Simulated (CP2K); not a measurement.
# CH4BFO (SMILES OCBF) at GFN1-xTB

What is the energy change on altering one bond length of CH4BFO at GFN1-xTB? 

The results are computed with CP2K 2026.2.

5 further runs of the same task are left out: 3 that didn't finish, 2 set aside as unsound or not needed. Runs told in other sessions of the task aren't counted.

### Step 1. The structure to begin with

The species is CH4BFO (8 atoms), meant as a singlet with charge 0. SMILES: `OCBF`. The coordinates come from a PBE0-D4/def2-TZVP relaxation. This is one conformer, not always the lowest.

Bond lengths: O1–C2 1.408 Å, C2–B3 1.560 Å, B3–F4 1.318 Å, O1–H5 0.959 Å, C2–H6 1.106 Å, C2–H7 1.104 Å, B3–H8 1.201 Å. Angles: O1–C2–B3 113.5°, C2–B3–F4 121.5°, O1–C2–H6 112.4°, O1–C2–H7 112.5°, B3–C2–H6 106.6°, B3–C2–H7 106.7°, C2–O1–H5 108.9°, C2–B3–H8 120.7°, F4–B3–H8 117.8°, H6–C2–H7 104.5°.

### Step 2. The energy at GFN1-xTB

File molecule.pdb:

```
HETATM    1 O    MOL A   1      -1.240   0.763  -0.169  1.00  0.00           O
HETATM    2 C    MOL A   1       0.118   0.425  -0.014  1.00  0.00           C
HETATM    3 B    MOL A   1       0.369  -1.112   0.076  1.00  0.00           B
HETATM    4 F    MOL A   1      -0.623  -1.977   0.007  1.00  0.00           F
HETATM    5 H    MOL A   1      -1.319   1.718  -0.217  1.00  0.00           H
HETATM    6 H    MOL A   1       0.563   0.872   0.894  1.00  0.00           H
HETATM    7 H    MOL A   1       0.744   0.800  -0.843  1.00  0.00           H
HETATM    8 H    MOL A   1       1.481  -1.545   0.211  1.00  0.00           H
END
```

File molecule.inp:

```
&GLOBAL
  PROJECT molecule
  RUN_TYPE ENERGY
  PRINT_LEVEL MEDIUM
&END GLOBAL
&FORCE_EVAL
  METHOD Quickstep
  &DFT
    &QS
      METHOD XTB
      EPS_DEFAULT 1.0E-10
      &XTB
        GFN_TYPE TBLITE
        &TBLITE
          METHOD GFN1
        &END TBLITE
        CHECK_ATOMIC_CHARGES F
      &END XTB
    &END QS
    &POISSON
      PERIODIC NONE
      POISSON_SOLVER ANALYTIC
    &END POISSON
    &SCF
      SCF_GUESS ATOMIC
      EPS_SCF 1.0E-06
      MAX_SCF 150
      ADDED_MOS 2
      &DIAGONALIZATION
        ALGORITHM STANDARD
      &END DIAGONALIZATION
      &MIXING
        METHOD DIRECT_P_MIXING
        ALPHA 0.4
      &END MIXING
      &SMEAR ON
        METHOD FERMI_DIRAC
        ELECTRONIC_TEMPERATURE [K] 300
      &END SMEAR
    &END SCF
    &PRINT
      &MOMENTS
        PERIODIC F
        REFERENCE COM
        MAX_MOMENT 1
      &END MOMENTS
      &MO ON
        ENERGIES T
        OCCUPATION_NUMBERS T
        NDIGITS 6
        &EACH
          QS_SCF 0
        &END EACH
        ADD_LAST NUMERIC
      &END MO
      &HIRSHFELD OFF
      &END HIRSHFELD
    &END PRINT
  &END DFT
  ! structure
  &SUBSYS
    &CELL
      ABC 10.8 11.7 9.7
      PERIODIC NONE
    &END CELL
    &TOPOLOGY
      COORD_FILE_NAME molecule.pdb
      COORD_FILE_FORMAT PDB
      CONN_FILE_FORMAT OFF
      &CENTER_COORDINATES
      &END CENTER_COORDINATES
    &END TOPOLOGY
  &END SUBSYS
&END FORCE_EVAL
```

On the command line:

```console
$ OMP_NUM_THREADS=1 cp2k.psmp -i molecule.inp > molecule.out 2>&1
```

The log of the run:

```text
CP2K| version string:                                       CP2K version 2026.2
[...]
 GLOBAL| Method name                                                        CP2K
[...]
 GLOBAL| Run type                                                         ENERGY
[...]
                             - Atoms:                                          8
[...]
                             - Spherical basis functions:                     24
[...]
 Number of electrons:                                                         24
[...]
  *** SCF run converged in    11 steps ***
[...]
  Fermi energy:                                                -0.28924436892207
[...]
 TB_DIPOLE| Moment [Debye]          2.22530850       2.09455283       0.14506510
 TB_DIPOLE| Derivative [a.u.]       0.00000000       0.00000000       0.00000000
[...]
 ENERGY| Total FORCE_EVAL ( QS ) energy [hartree]            -15.530406517825265
[...]
```

Run time: 0.24 s. Hardware: 1 thread of Arm Neoverse V2, shared host.

### Step 3. The distorted shape, same level

File molecule.pdb:

```
HETATM    1 O    MOL A   1      -1.217   0.476  -0.155  1.00  0.00           O
HETATM    2 C    MOL A   1       0.141   0.139   0.001  1.00  0.00           C
HETATM    3 B    MOL A   1       0.392  -1.398   0.090  1.00  0.00           B
HETATM    4 F    MOL A   1      -0.599  -2.263   0.022  1.00  0.00           F
HETATM    5 H    MOL A   1      -1.319   1.718  -0.217  1.00  0.00           H
HETATM    6 H    MOL A   1       0.587   0.586   0.908  1.00  0.00           H
HETATM    7 H    MOL A   1       0.768   0.513  -0.829  1.00  0.00           H
HETATM    8 H    MOL A   1       1.505  -1.832   0.225  1.00  0.00           H
END
```

File gas.inp:

```
&GLOBAL
 PROJECT_NAME gas
 RUN_TYPE ENERGY
 PRINT_LEVEL MEDIUM
&END

&FORCE_EVAL
 METHOD QUICKSTEP
 &DFT
  CHARGE 0
  MULTIPLICITY 1
  &QS
   METHOD XTB
   EPS_DEFAULT 1.0E-10
   &XTB
    GFN_TYPE TBLITE
    &TBLITE
     METHOD GFN1
    &END
    CHECK_ATOMIC_CHARGES F
   &END
  &END
  # cluster boundary conditions
  &POISSON
   PERIODIC NONE
   POISSON_SOLVER ANALYTIC
  &END
  &SCF
   SCF_GUESS ATOMIC
   EPS_SCF 1.0E-06
   MAX_SCF 150
   ADDED_MOS 2
   &DIAGONALIZATION
    ALGORITHM STANDARD
   &END
   &MIXING
    METHOD DIRECT_P_MIXING
    ALPHA 0.4
   &END
   &SMEAR ON
    METHOD FERMI_DIRAC
    ELECTRONIC_TEMPERATURE [K] 300
   &END
  &END
  &PRINT
   &MOMENTS
    PERIODIC F
    REFERENCE COM
    MAX_MOMENT 1
   &END
   &MO ON
    ENERGIES T
    OCCUPATION_NUMBERS T
    NDIGITS 6
    &EACH
     QS_SCF 0
    &END
    ADD_LAST NUMERIC
   &END
   &HIRSHFELD OFF
   &END
  &END
 &END
 &SUBSYS
  &CELL
   ABC [angstrom] 10.8 12 9.7
   PERIODIC NONE
  &END
  &TOPOLOGY
   COORD_FILE_NAME molecule.pdb
   COORD_FILE_FORMAT PDB
   CONN_FILE_FORMAT OFF
   &CENTER_COORDINATES
   &END
  &END
 &END
&END
```

On the command line:

```console
$ OMP_NUM_THREADS=1 cp2k.psmp -i gas.inp > gas.out 2>&1
```

The log of the run:

```text
CP2K| version string:                                       CP2K version 2026.2
[...]
 GLOBAL| Method name                                                        CP2K
[...]
 GLOBAL| Run type                                                         ENERGY
[...]
                             - Atoms:                                          8
[...]
                             - Spherical basis functions:                     24
[...]
 Number of electrons:                                                         24
[...]
  *** SCF run converged in    11 steps ***
[...]
  Fermi energy:                                                -0.28819731878743
[...]
 TB_DIPOLE| Moment [Debye]          2.22126683       2.33301678       0.13550489
 TB_DIPOLE| Derivative [a.u.]       0.00000000       0.00000000       0.00000000
[...]
 ENERGY| Total FORCE_EVAL ( QS ) energy [hartree]            -15.492131199368234
[...]
```

Run time: 0.22 s. Hardware: 1 thread of Arm Neoverse V2, shared host.

### Step 4. Summary of results

At GFN1-xTB:

```
                                                         quantity         value
                                        first shape: total energy  -15.53041 Eh
           first shape: dipole moment (from atomic charges alone)        3.06 D
                                         first shape: HOMO energy     -12.34 eV
                                         first shape: LUMO energy      -6.97 eV
                                       first shape: HOMO–LUMO gap       5.37 eV
                                   first shape: dispersion energy  -4.07 kJ/mol
                                    distorted shape: total energy  -15.49213 Eh
       distorted shape: dipole moment (from atomic charges alone)        3.22 D
                                     distorted shape: HOMO energy     -12.31 eV
                                     distorted shape: LUMO energy      -6.95 eV
                                   distorted shape: HOMO–LUMO gap       5.36 eV
                               distorted shape: dispersion energy  -4.18 kJ/mol
energy change with the O1–H5 bond stretched from 0.959 to 1.248 Å      1.042 eV
```

What this shows: With the O1–H5 bond stretched from 0.959 to 1.248 Å the energy rises by 1.04 eV (100 kJ/mol). The first shape isn't relaxed at this level, so the change isn't measured from a minimum. The dipole (first shape) comes from point charges on the atoms alone, without atomic dipoles, so it is partial. The dipole (distorted shape) comes from point charges on the atoms alone, without atomic dipoles, so it is partial.
